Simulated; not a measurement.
# MgB2Te4: from a guess to a relaxed structure

Where does this trial cell of MgB2Te4 go when cell and atoms are let free?

Computed with an electronic-structure code (DFT PBE, scalar-relativistic, plane waves, PAW, unless a step's input says otherwise).

## Step 1: The structure to begin with

It takes space group P6/mmm (No. 191, hexagonal). Conventional cell: a = 6.173 Å, b = 6.173 Å, c = 6.170 Å, α = 90.00°, β = 90.00°, γ = 120.00°. Mg (site symmetry 6/mmm) has 2 B at 1.95 Å as nearest neighbours. Around B (site symmetry 6mm) lie 1 Mg at 1.95 Å. Around Te (site symmetry -6m2) lie 2 Te at 3.08 Å.

Coordinates:

```cif
data_structure
_symmetry_space_group_name_H-M 'P 1'
_symmetry_Int_Tables_number 1
_cell_length_a 6.1731
_cell_length_b 6.1731
_cell_length_c 6.1696
_cell_angle_alpha 90.000
_cell_angle_beta 90.000
_cell_angle_gamma 120.000
_cell_volume 203.61
loop_
_atom_site_label
_atom_site_type_symbol
_atom_site_fract_x
_atom_site_fract_y
_atom_site_fract_z
_atom_site_occupancy
Mg1 Mg 0.00000 0.00000 0.00000 1
B1 B 0.00000 0.00000 0.68445 1
B2 B 0.00000 0.00000 0.31555 1
Te1 Te 0.33333 0.66667 0.00000 1
Te2 Te 0.66667 0.33333 0.00000 1
Te3 Te 0.33333 0.66667 0.50000 1
Te4 Te 0.66667 0.33333 0.50000 1
```

A structure generator made this guess: random cell by space group and Wyckoff sites (P6/mmm, No. 191). The dimensions are guesses.

## Step 2: A first look at the guess

input.yaml

```yaml
crystal:
  lattice:
    - [6.17306388, 0.0, 0.0]
    - [-3.08653194, 5.34603014, 0.0]
    - [0.0, 0.0, 6.16960641]
  atoms:
    - { symbol: Mg, position: [0.0, 0.0, 0.0] }
    - { symbol: B, position: [0.0, 0.0, 0.6844521] }
    - { symbol: B, position: [0.0, 0.0, 0.3155479] }
    - { symbol: Te, position: [0.33333333, 0.66666667, 0.0] }
    - { symbol: Te, position: [0.66666667, 0.33333333, 0.0] }
    - { symbol: Te, position: [0.33333333, 0.66666667, 0.5] }
    - { symbol: Te, position: [0.66666667, 0.33333333, 0.5] }
basis:
  ecutwfc: 420
kpoints:
  mp_grid: { grid: [3, 3, 4] }
hamiltonian:
  xc: pbe
scf:
  occupations: { method: gaussian, width: 0.1 }
  lower_state_search: "off"
output:
  forces: true
  stress: true
  eigenvalues: true
```

Command:

```
$ dft run input.yaml --threads 1 --pin off --max-ram 2048MiB --backend cpu --events-out ev --progress --plain --runs-dir out
```

Output, cut to the lines that bear on the results:

```text
[...]
SCF converged after 7 iterations
Free energy (F): -30146.985296 eV
[...]
E sigma→0 (E₀):  -30146.983622 eV
Entropy (-TS):   -0.003348 eV (-0.478 meV/atom)
Fermi energy:    6.193018 eV
[...]
--- Forces (eV/Å), atoms counted from 1 ---
  atom   1  Mg     0.00000000     0.00000000     0.00000000
  atom   2  B      0.00000000     0.00000000    -7.57115512
  atom   3  B      0.00000000     0.00000000     7.57115512
  atom   4  Te     0.00000000     0.00000000     0.00000000
  atom   5  Te     0.00000000    -0.00000000     0.00000000
  atom   6  Te     0.00000000     0.00000000     0.00000000
  atom   7  Te    -0.00000000    -0.00000000     0.00000000
[...]
--- Stress (GPa, compression-positive) ---
       -5.678210       0.000000       0.000000
        0.000000      -5.678210       0.000000
        0.000000       0.000000       5.615524
  P = ⅓ Tr σ = -1.9136 GPa (-19.136 kbar)
--- Band table (eV; the first three rows and the last of 9) ---
[...]
```

It took 2.9 s on 1 thread of Intel Xeon 6975P-C (Granite Rapids), shared host; peak memory 0.48 GiB.

The probe gives pressure -1.9 GPa, largest force 7.57 eV/Å, gap on this mesh none (metal). A cheap, loose relaxation comes first.

## Step 3: A loose first relaxation

input.yaml, as its differences from that of step 2:

```diff
@@ -26 +26,6 @@
   eigenvalues: true
+relax:
+  adjacent_minimum: "off"
+  f_tol: 0.04
+  max_steps: 70
+  cell: { stress_tol: 0.4 }
```

Command:

```
$ dft run input.yaml --threads 1 --pin off --max-ram 2048MiB --backend cpu --events-out ev --progress --plain --runs-dir out
```

Output:

```text
Warning: RAYON_NUM_THREADS=1 ignored (pool sized by the plan → 1); use --threads N
Engine: dft, x86_64-unknown-linux-gnu
Pseudopotentials: kind: paw
Pseudopotential: Mg, paw, valence charge 10, recommended cutoff 420 eV (normal), Mg.paw
Pseudopotential: B, paw, valence charge 3, recommended cutoff 420 eV (normal), B.paw
Pseudopotential: Te, paw, valence charge 16, recommended cutoff 420 eV (normal), Te.paw
Functional definition: PBE
  parameter kappa = 0.804
  parameter beta = 0.06672455060314922
  exchange = pbe_x(kappa = kappa, mu = beta*pi^2/3)
  correlation = pbe_c(beta = beta)
Crystal: 7 atoms, lattice volume = 203.606 Å³
Basis set: ecut = 420 eV, 4059 PW (Γ), exchange–correlation on 90×90×90 points (8 copies of the dense FFT grid, shifted against one another)
Bands: 48, of which v1, the nominal top of the filled ones, is band 40 counted from 1 (39 counted from 0)
Symmetry: 24 space group operations
Space group: P6/mmm (ITA 191), of the structure as read, at distance tolerance 5.9e-5 Å
k-points: 9 of 36
Non-local potential: Mg, projectors of the file, l = 0: 3, l = 1: 2, l = 2: 1
Non-local potential: B, projectors of the file, l = 0: 2, l = 1: 2, l = 2: 1
Non-local potential: Te, projectors of the file, l = 0: 2, l = 1: 2, l = 2: 2, l = 3: 2
PAW form: soft (Blöchl's): semilocal exchange-correlation on the pseudo side does not see the compensation charge
PAW one-centre angular grid: Mg, 110 points (default); XC on 64 Gauss nodes
PAW one-centre angular grid: B, 110 points (default); XC on 64 Gauss nodes
PAW one-centre angular grid: Te, 590 points (default); XC on 64 Gauss nodes
Initial density: superposition of atomic densities (neutral atoms: chi_scale 0, normalization atom), corrected by the library's trained network
Initial wavefunctions: pseudopotential atomic-orbital guess
Functional: x = pbe(κ = 0.804, μ = 0.2195149727645171), c = pbe(β = 0.06672455060314922)
SCF iter   1: F=—  HF=-30147.004011 eV  |F-HF|=—  |Δ(HF+E_count)|=         —  Δρ=4.39e-3  dr2=6.18e-2  ethr=1.77e-3  ⟨swp⟩=7.6  Hψ=1642  notcnv=0
preconditioner: auto → Resta (q_TF=auto, 2.335 Å⁻¹)  ε∞=6.3  [insulator: Δε(μ)=0.251 eV  Ē_g=6.424 eV  σ=0.100 eV  W_gap=0.92  n_scr=40 (ndim 8)  ℏωp=14.7 eV  f_vac=0.000  D(μ)=0.60/eV (n_scr^D=0)  ε∞_Penn≈6.3]
SCF iter   2: F=—  HF=-30146.990423 eV  |F-HF|=—  |Δ(HF+E_count)|=   1.36e-2  Δρ=2.55e-3  dr2=2.20e-2  ethr=7.73e-5  ⟨swp⟩=2.3  Hψ=785  notcnv=0
SCF iter   3: F=—  HF=-30146.985559 eV  |F-HF|=—  |Δ(HF+E_count)|=   4.86e-3  Δρ=5.88e-4  dr2=7.53e-4  ethr=2.75e-5  ⟨swp⟩=2.0  Hψ=582  notcnv=0
SCF iter   4: F=—  HF=-30146.985254 eV  |F-HF|=—  |Δ(HF+E_count)|=   3.05e-4  Δρ=2.83e-4  dr2=1.53e-4  ethr=9.42e-7  ⟨swp⟩=2.0  Hψ=778  notcnv=0
SCF iter   5: F=—  HF=-30146.985260 eV  |F-HF|=—  |Δ(HF+E_count)|=   6.04e-6  Δρ=9.76e-5  dr2=1.89e-5  ethr=1.92e-7  ⟨swp⟩=2.0  Hψ=780  notcnv=0
SCF iter   6: F=—  HF=-30146.985297 eV  |F-HF|=—  |Δ(HF+E_count)|=   3.64e-5  Δρ=3.12e-5  dr2=1.44e-6  ethr=2.36e-8  ⟨swp⟩=2.0  Hψ=750  notcnv=0
SCF iter   7: F=-30146.985296 eV  HF=-30146.985296 eV  |F-HF|=2.11e-9  |Δ(HF+E_count)|=   8.60e-7  Δρ=5.07e-6  dr2=6.66e-8  ethr=1.25e-10  ⟨swp⟩=8.6  Hψ=2273  notcnv=0
SCF 1 converged in 7 iterations: F = -30146.985296 eV  dr2 = 6.66e-8
relax step   1: F+E_penalty+E_count = -30146.98529572 eV  Δ(F+E_penalty+E_count) = +0.000e0 eV  max|allowed force component| = 7.571e0 eV/Å  Δτ_max = 0.0000 Å  P = -1.914 GPa  Ω = 203.606 Å³  (7 SCF iters, dr2 threshold 1.00e-7 eV, accepted)
Crystal: 7 atoms, lattice volume = 195.127 Å³
Basis set: ecut = 420 eV, 3819 PW (Γ), exchange–correlation on 90×90×90 points (8 copies of the dense FFT grid, shifted against one another)
Initial density: handed on by an earlier stage of this run
Initial wavefunctions: those handed on with the density
iter 1 solved again at ethr=2.78e-3 eV; its pass at ethr=3.10e-3 eV (dr2=2.22e0 eV) is discarded
SCF iter   1: F=—  HF=-30149.645808 eV  |F-HF|=—  |Δ(HF+E_count)|=         —  Δρ=2.11e-2  dr2=2.23e0  ethr=2.78e-3  ⟨swp⟩=1.0  Hψ=1964  notcnv=0
preconditioner: auto → Kerker (q_TF=auto, 2.352 Å⁻¹)  [metal: Δε(μ)=0.071 eV  Ē_g=6.739 eV  σ=0.100 eV  W_gap=0.36  n_scr=40 (ndim 8)  ℏωp=15.0 eV  f_vac=0.000  D(μ)=8.82/eV (n_scr^D=70)]
SCF iter   2: F=—  HF=-30149.509847 eV  |F-HF|=—  |Δ(HF+E_count)|=   1.36e-1  Δρ=1.22e-2  dr2=6.50e-1  ethr=2.78e-3  ⟨swp⟩=2.0  Hψ=458  notcnv=0
SCF iter   3: F=—  HF=-30149.444494 eV  |F-HF|=—  |Δ(HF+E_count)|=   6.54e-2  Δρ=2.22e-3  dr2=2.30e-2  ethr=8.13e-4  ⟨swp⟩=2.2  Hψ=556  notcnv=0  defer=9
SCF iter   4: F=—  HF=-30149.443355 eV  |F-HF|=—  |Δ(HF+E_count)|=   1.14e-3  Δρ=5.54e-4  dr2=1.01e-3  ethr=2.87e-5  ⟨swp⟩=2.0  Hψ=517  notcnv=0  defer=9
SCF iter   5: F=—  HF=-30149.443500 eV  |F-HF|=—  |Δ(HF+E_count)|=   1.44e-4  Δρ=1.61e-4  dr2=1.46e-4  ethr=1.27e-6  ⟨swp⟩=2.0  Hψ=546  notcnv=0  defer=9
SCF iter   6: F=—  HF=-30149.443471 eV  |F-HF|=—  |Δ(HF+E_count)|=   2.85e-5  Δρ=8.22e-5  dr2=3.33e-5  ethr=1.83e-7  ⟨swp⟩=2.0  Hψ=767  notcnv=0  defer=9
SCF iter   7: F=—  HF=-30149.443462 eV  |F-HF|=—  |Δ(HF+E_count)|=   9.40e-6  Δρ=1.99e-5  dr2=1.21e-6  ethr=4.16e-8  ⟨swp⟩=2.0  Hψ=774  notcnv=0  defer=9
SCF iter   8: F=-30149.443462 eV  HF=-30149.443462 eV  |F-HF|=1.49e-7  |Δ(HF+E_count)|=   6.70e-8  Δρ=5.84e-6  dr2=2.25e-7  ethr=8.75e-10  ⟨swp⟩=10.7  Hψ=1968  notcnv=0
SCF 2 converged in 8 iterations: F = -30149.443462 eV  dr2 = 2.25e-7
relax step   2: F+E_penalty+E_count = -30149.44346178 eV  Δ(F+E_penalty+E_count) = -2.458e0 eV  max|allowed force component| = 4.147e0 eV/Å  Δτ_max = 0.1947 Å  P = -2.680 GPa  Ω = 195.127 Å³  energy of the carried Pulay correction = +1.641e-3 eV  (8 SCF iters, dr2 threshold 7.00e-7 eV, accepted)
Crystal: 7 atoms, lattice volume = 180.175 Å³
Basis set: ecut = 420 eV, 3489 PW (Γ), exchange–correlation on 90×90×90 points (8 copies of the dense FFT grid, shifted against one another)
SCF iter   1: F=—  HF=-30151.667929 eV  |F-HF|=—  |Δ(HF+E_count)|=         —  Δρ=4.45e-2  dr2=1.25e1  ethr=3.10e-3  ⟨swp⟩=7.6  Hψ=1499  notcnv=0
preconditioner: auto → Kerker (q_TF=auto, 2.383 Å⁻¹)  [metal: Δε(μ)=0.081 eV  Ē_g=7.280 eV  σ=0.100 eV  W_gap=0.42  n_scr=40 (ndim 8)  ℏωp=15.6 eV  f_vac=0.000  D(μ)=4.94/eV (n_scr^D=28)]
SCF iter   2: F=—  HF=-30150.304570 eV  |F-HF|=—  |Δ(HF+E_count)|=    1.36e0  Δρ=2.37e-2  dr2=3.65e0  ethr=3.10e-3  ⟨swp⟩=2.9  Hψ=606  notcnv=0  defer=12
SCF iter   3: F=—  HF=-30150.000631 eV  |F-HF|=—  |Δ(HF+E_count)|=   3.04e-1  Δρ=9.32e-3  dr2=6.52e-1  ethr=3.10e-3  ⟨swp⟩=3.0  Hψ=599  notcnv=0  defer=12
SCF iter   4: F=—  HF=-30149.927242 eV  |F-HF|=—  |Δ(HF+E_count)|=   7.34e-2  Δρ=4.20e-3  dr2=1.55e-1  ethr=8.15e-4  ⟨swp⟩=1.6  Hψ=511  notcnv=0  defer=16
SCF iter   5: F=—  HF=-30149.916255 eV  |F-HF|=—  |Δ(HF+E_count)|=   1.10e-2  Δρ=1.94e-3  dr2=3.20e-2  ethr=1.94e-4  ⟨swp⟩=2.0  Hψ=444  notcnv=0  defer=16
SCF iter   6: F=—  HF=-30149.914623 eV  |F-HF|=—  |Δ(HF+E_count)|=   1.63e-3  Δρ=8.15e-4  dr2=5.47e-3  ethr=4.00e-5  ⟨swp⟩=1.0  Hψ=412  notcnv=0  defer=16
SCF iter   7: F=—  HF=-30149.914270 eV  |F-HF|=—  |Δ(HF+E_count)|=   3.53e-4  Δρ=2.68e-4  dr2=6.05e-4  ethr=6.84e-6  ⟨swp⟩=1.0  Hψ=412  notcnv=0  defer=16
SCF iter   8: F=—  HF=-30149.914248 eV  |F-HF|=—  |Δ(HF+E_count)|=   2.18e-5  Δρ=4.70e-5  dr2=2.26e-5  ethr=7.57e-7  ⟨swp⟩=1.7  Hψ=430  notcnv=0  defer=16
SCF iter   9: F=—  HF=-30149.914246 eV  |F-HF|=—  |Δ(HF+E_count)|=   1.80e-6  Δρ=2.19e-5  dr2=4.75e-6  ethr=2.82e-8  ⟨swp⟩=2.0  Hψ=488  notcnv=0  defer=16
SCF iter  10: F=-30149.914245 eV  HF=-30149.914246 eV  |F-HF|=4.33e-7  |Δ(HF+E_count)|=   3.71e-7  Δρ=7.31e-6  dr2=4.83e-7  ethr=8.75e-10  ⟨swp⟩=11.6  Hψ=1954  notcnv=0
SCF 3 converged in 10 iterations: F = -30149.914245 eV  dr2 = 4.83e-7
relax step   3: F+E_penalty+E_count = -30149.91424511 eV  Δ(F+E_penalty+E_count) = -4.708e-1 eV  max|allowed force component| = 5.049e0 eV/Å  Δτ_max = 0.1931 Å  P = +0.711 GPa  Ω = 180.175 Å³  energy of the carried Pulay correction = +4.712e-3 eV  (10 SCF iters, dr2 threshold 7.00e-7 eV, accepted)
[... 13 lines left out ...]
relax step   4: F+E_penalty+E_count = -30150.50875553 eV  Δ(F+E_penalty+E_count) = -5.945e-1 eV  max|allowed force component| = 1.163e0 eV/Å  Δτ_max = 0.0850 Å  P = -1.100 GPa  Ω = 169.776 Å³  energy of the carried Pulay correction = +6.994e-3 eV  (8 SCF iters, dr2 threshold 7.00e-7 eV, accepted)
[... 11 lines left out ...]
relax step   5: F+E_penalty+E_count = -30150.56546940 eV  Δ(F+E_penalty+E_count) = -5.671e-2 eV  max|allowed force component| = 3.836e-1 eV/Å  Δτ_max = 0.0159 Å  P = -0.236 GPa  Ω = 168.470 Å³  energy of the carried Pulay correction = +7.290e-3 eV  (6 SCF iters, dr2 threshold 7.00e-7 eV, accepted)
[... 12 lines left out ...]
relax step   6: F+E_penalty+E_count = -30150.57016540 eV  Δ(F+E_penalty+E_count) = -4.696e-3 eV  max|allowed force component| = 5.257e-2 eV/Å  Δτ_max = 0.0079 Å  P = +0.013 GPa  Ω = 168.541 Å³  energy of the carried Pulay correction = +7.274e-3 eV  (6 SCF iters, dr2 threshold 7.00e-7 eV, accepted)
[... 12 lines left out ...]
relax step   7: F+E_penalty+E_count = -30150.57039622 eV  Δ(F+E_penalty+E_count) = -2.308e-4 eV  max|allowed force component| = 1.660e-3 eV/Å  Δτ_max = 0.0007 Å  P = -0.007 GPa  Ω = 168.411 Å³  energy of the carried Pulay correction = +7.303e-3 eV  (6 SCF iters, dr2 threshold 1.73e-7 eV, accepted)
Basis set: ecut = 420 eV, 3273 PW (Γ), exchange–correlation on 80×80×90 points (8 copies of the dense FFT grid, shifted against one another)
Initial wavefunctions: pseudopotential atomic-orbital guess (no wavefunctions were taken with the density)
iter 1 solved again at ethr=9.46e-8 eV; its pass at ethr=3.10e-3 eV (dr2=7.57e-5 eV) is discarded
SCF iter   1: F=—  HF=-30150.565713 eV  |F-HF|=—  |Δ(HF+E_count)|=         —  Δρ=1.36e-4  dr2=4.62e-6  ethr=9.46e-8  ⟨swp⟩=3.8  Hψ=2966  notcnv=0
preconditioner: auto → Resta (q_TF=auto, 2.410 Å⁻¹)  ε∞=5.8  [insulator: Δε(μ)=0.158 eV  Ē_g=7.368 eV  σ=0.100 eV  W_gap=0.62  n_scr=28 (ndim 8)  ℏωp=16.2 eV  f_vac=0.000  D(μ)=2.74/eV (n_scr^D=20)  ε∞_Penn≈5.8]
SCF iter   2: F=—  HF=-30150.565748 eV  |F-HF|=—  |Δ(HF+E_count)|=   3.49e-5  Δρ=6.98e-5  dr2=1.04e-6  ethr=5.77e-9  ⟨swp⟩=2.2  Hψ=770  notcnv=0
SCF iter   3: F=—  HF=-30150.565753 eV  |F-HF|=—  |Δ(HF+E_count)|=   5.76e-6  Δρ=1.41e-5  dr2=7.06e-8  ethr=1.30e-9  ⟨swp⟩=2.0  Hψ=761  notcnv=0
iter 4 did not close the SCF: its close was put off for the readings that it lacked (scf_convergence_deferred on its scf_iter line)
SCF iter   4: F=-30150.565754 eV  HF=-30150.565754 eV  |F-HF|=5.13e-10  |Δ(HF+E_count)|=   2.22e-7  Δρ=9.08e-7  dr2=1.13e-9  ethr=8.83e-11  ⟨swp⟩=2.0  Hψ=581  notcnv=0
iter 5 did not close the SCF: its close was put off for the readings that it lacked (scf_convergence_deferred on its scf_iter line)
SCF iter   5: F=-30150.565754 eV  HF=-30150.565754 eV  |F-HF|=4.73e-11  |Δ(HF+E_count)|=  3.02e-10  Δρ=1.70e-7  dr2=6.68e-11  ethr=1.42e-12  ⟨swp⟩=2.0  Hψ=799  notcnv=0
SCF iter   6: F=-30150.565754 eV  HF=-30150.565754 eV  |F-HF|=7.28e-12  |Δ(HF+E_count)|=    0.00e0  Δρ=4.61e-8  dr2=5.78e-12  ethr=1.00e-12  ⟨swp⟩=2.8  Hψ=1396  notcnv=0
SCF 8 converged in 6 iterations: F = -30150.565754 eV  dr2 = 5.78e-12
relax step   8: F+E_penalty+E_count = -30150.56575351 eV  Δ(F+E_penalty+E_count) = +4.643e-3 eV  max|allowed force component| = 2.080e-3 eV/Å  Δτ_max = 0.0000 Å  P = -0.026 GPa  Ω = 168.411 Å³  stress off target by 3.29e-2 GPa  SCF on the basis re-selected at this cell (its energy is not comparable with the rows above)  (6 SCF iters)
basis re-selected at this cell: Δ(F+E_penalty+E_count) = +4.643e-3 eV, ΔP = -0.019 GPa vs the last step (what re-selecting the basis moved, of the pressure what is left beyond the Pulay correction that the steps carried, after the strain that the cell walked since its last selection, with what the two solves' SCF thresholds leave and, on support functions, any second-order correction that the steps lacked; it is no measure of the basis error at this ecutwfc). The dense FFT grid was sized anew with the basis: this SCF ran on 40×40×45 points, the steps before it on 45×45×45, so part of this shift can come from that change (see relax.cell in the input reference). This SCF's stress stands 3.29e-2 GPa from its target on what of the cell is left free (relax.cell.stress_tol is 4.00e-1 GPa) and its largest allowed force component is 2.08e-3 eV/Å (relax.f_tol is 4.00e-2 eV/Å): within both
SCF converged after 6 iterations
Free energy (F): -30150.565754 eV
Harris-Foulkes:  -30150.565754 eV  (|F-HF|=7.28e-12)
Internal energy: -30150.552022 eV  (E = F + TS)
E sigma→0 (E₀):  -30150.558888 eV
Entropy (-TS):   -0.013732 eV (-1.962 meV/atom)
Fermi energy:    8.756558 eV
--- Per-component energies (eV) ---
  E_band       = -1363.865720
  E_kinetic    = 876.263601
  E_local      = -6632.009463  (includes V_loc(G=0)·N_el)
  E_nonlocal   = -1118.154087
  E_hartree    = 3790.963715
  E_xc         = -584.065685
  E_vxc        = -521.670947  (∫ρ·V_xc dr)
  E_paw        = -19096.998938  (= ΣΔE_a)
  E_vpaw       = -1550.221380  (= ΣTr[D̂ρ^β])
  E_aug_tail   = -0.000786  (compensation charges beyond the density's cutoff)
  E_ewald      = -7386.550379
  E_smearing   = -0.013732  (= −TS)
  E_closure    = -0.000000  (closes the sum)
  Σ components = -30150.565754   (vs F -30150.565754, Δ=0.00e0)
--- Forces (eV/Å), atoms counted from 1 ---
  atom   1  Mg     0.00000000     0.00000000     0.00000000
  atom   2  B      0.00000000     0.00000000     0.00207965
  atom   3  B      0.00000000     0.00000000    -0.00207965
  atom   4  Te     0.00000000     0.00000000     0.00000000
  atom   5  Te     0.00000000    -0.00000000     0.00000000
  atom   6  Te    -0.00000000     0.00000000     0.00000000
  atom   7  Te     0.00000000    -0.00000000     0.00000000
  max |Σ_I F_I| component: 1.73e-18 eV/Å
--- Stress (GPa, compression-positive) ---
       -0.032923      -0.000000       0.000000
        0.000000      -0.032923       0.000000
        0.000000       0.000000      -0.011095
  P = ⅓ Tr σ = -0.0256 GPa (-0.256 kbar)
--- Band table (eV; the first three rows and the last of 9) ---
  k-point 0: bands = ["-66.3217", "-33.1337", "-33.1337", "-32.9617", "-28.8266", "-28.8147", "-28.8147", "-28.8100", "-28.8100", "-28.8066", "-28.8055", "-28.8055", "-28.7912", "-28.7912", "-28.4480", "-28.4277", "-28.4277", "-28.4273", "-28.4185", "-28.4185", "-28.3789", "-28.3789", "-28.3602", "-28.3602", "-4.7291", "-2.5690", "-2.1607", "0.1061", "1.1938", "2.5468", "4.1513", "4.1513", "4.9692", "5.6230", "5.6230", "5.9704", "5.9704", "6.3289", "6.7527", "8.1649", "8.1649", "10.9793", "11.1714", "11.1714", "11.4726", "11.4726", "12.5670", "12.5670"]
  k-point 1: bands = ["-66.3217", "-33.1337", "-33.1337", "-32.9617", "-28.8240", "-28.8145", "-28.8145", "-28.8100", "-28.8100", "-28.8054", "-28.8054", "-28.8039", "-28.7912", "-28.7912", "-28.4507", "-28.4301", "-28.4279", "-28.4279", "-28.4187", "-28.4187", "-28.3789", "-28.3789", "-28.3602", "-28.3602", "-4.5192", "-3.0591", "-1.9456", "-0.4302", "1.2141", "3.4856", "4.3503", "4.3503", "5.6009", "5.6009", "5.7163", "5.7887", "5.7887", "6.0240", "7.5230", "7.6404", "7.6404", "9.1042", "11.2233", "11.5132", "11.5132", "11.8789", "11.8789", "13.2922"]
  k-point 2: bands = ["-66.3217", "-33.1337", "-33.1337", "-32.9617", "-28.8213", "-28.8143", "-28.8143", "-28.8100", "-28.8100", "-28.8052", "-28.8052", "-28.8012", "-28.7912", "-28.7912", "-28.4534", "-28.4329", "-28.4281", "-28.4281", "-28.4189", "-28.4189", "-28.3789", "-28.3789", "-28.3602", "-28.3602", "-4.0131", "-3.7968", "-1.4041", "-1.2298", "1.2373", "4.7957", "4.8950", "4.8950", "4.9036", "4.9036", "5.8866", "6.0428", "6.0428", "6.5105", "7.1190", "7.1190", "8.3438", "8.3443", "8.4588", "11.5580", "11.5580", "12.5665", "12.5665", "12.8334"]
  k-point 8: bands = ["-66.3217", "-33.1337", "-33.1337", "-32.9617", "-28.8198", "-28.8184", "-28.8184", "-28.8151", "-28.8097", "-28.8097", "-28.8044", "-28.7934", "-28.7934", "-28.7813", "-28.4449", "-28.4449", "-28.4290", "-28.4235", "-28.4235", "-28.4180", "-28.3893", "-28.3678", "-28.3678", "-28.3498", "-2.8879", "-2.8879", "-2.7352", "-2.7352", "0.3253", "3.0183", "5.2016", "6.0692", "6.0692", "6.2035", "6.6264", "6.6264", "7.0213", "7.0213", "7.1445", "7.1445", "7.7164", "9.9958", "9.9958", "10.2203", "10.2729", "12.0068", "12.3872", "12.3872"]
--- Relaxed structure (7 steps of the walk, 7 accepted, 1 SCFs on fresh bases) ---
  F+E_penalty+E_count = -30150.56575351 eV   max|allowed force component| = 2.080e-3 eV/Å   (the final SCF, on the basis selected at the relaxed cell)
  cell:  # Å, volume = 168.4110 Å³
    - [5.616843909784204, 5.473269428545515e-35, 0.0]
    - [-2.808421954892102, 4.86432951496503, 0.0]
    - [0.0, 0.0, 6.163894542706571]
  atoms:
    - { symbol: Mg, position: [1.2161253610049268e-35, -2.6375755753552494e-35, -1.2853598648942437e-18] }
    - { symbol: B, position: [2.081039267047318e-35, 3.967085214965209e-35, 0.6316315008694856] }
    - { symbol: B, position: [6.014293990838001e-35, -3.8598666956418395e-36, 0.3683684991305142] }
    - { symbol: Te, position: [0.33333333333333326, 0.6666666666666665, -1.2853598648942437e-18] }
    - { symbol: Te, position: [0.6666666666666665, 0.33333333333333326, -1.2853598648942437e-18] }
    - { symbol: Te, position: [0.33333333333333326, 0.6666666666666665, 0.49999999999999994] }
    - { symbol: Te, position: [0.6666666666666665, 0.33333333333333326, 0.49999999999999994] }
```

It took 27 s on 1 thread of Intel Xeon 6975P-C (Granite Rapids), shared host; peak memory 0.51 GiB.

Step by step:

```
step  E - E(step 1) (eV/cell)  largest force component (eV/Å)  pressure (GPa)  volume (Å³)
   1                   0.0000                          7.5712           -1.91       203.61
   2                  -2.4582                          4.1472           -2.68       195.13
   3                  -2.9289                          5.0490            0.71       180.17
   4                  -3.5235                          1.1627           -1.10       169.78
   5                  -3.5802                          0.3836           -0.24       168.47
   6                  -3.5849                          0.0526            0.01       168.54
   7                  -3.5851                          0.0017           -0.01       168.41
   8                  -3.5805                          0.0021           -0.03       168.41
```

Step 1 is the start. Step 8 repeats the geometry before it on a plane-wave basis chosen anew for that cell, so its energy need not be comparable with the rows above.

|  | before | after | change |
| --- | --- | --- | --- |
| a (Å) | 6.173 | 5.617 | -9.0 % |
| b (Å) | 6.173 | 5.617 | -9.0 % |
| c (Å) | 6.170 | 6.164 | -0.1 % |
| volume (Å³/atom) | 29.09 | 24.06 | -17.3 % |
| shortest distance (Å) | 1.947 | 1.623 | -16.6 % |
| space group (0.01 Å) | P6/mmm | P6/mmm | same |

The run keeps the 24 symmetry operations of the start, so it could not have lowered the symmetry.

[end of part 1 of 2]
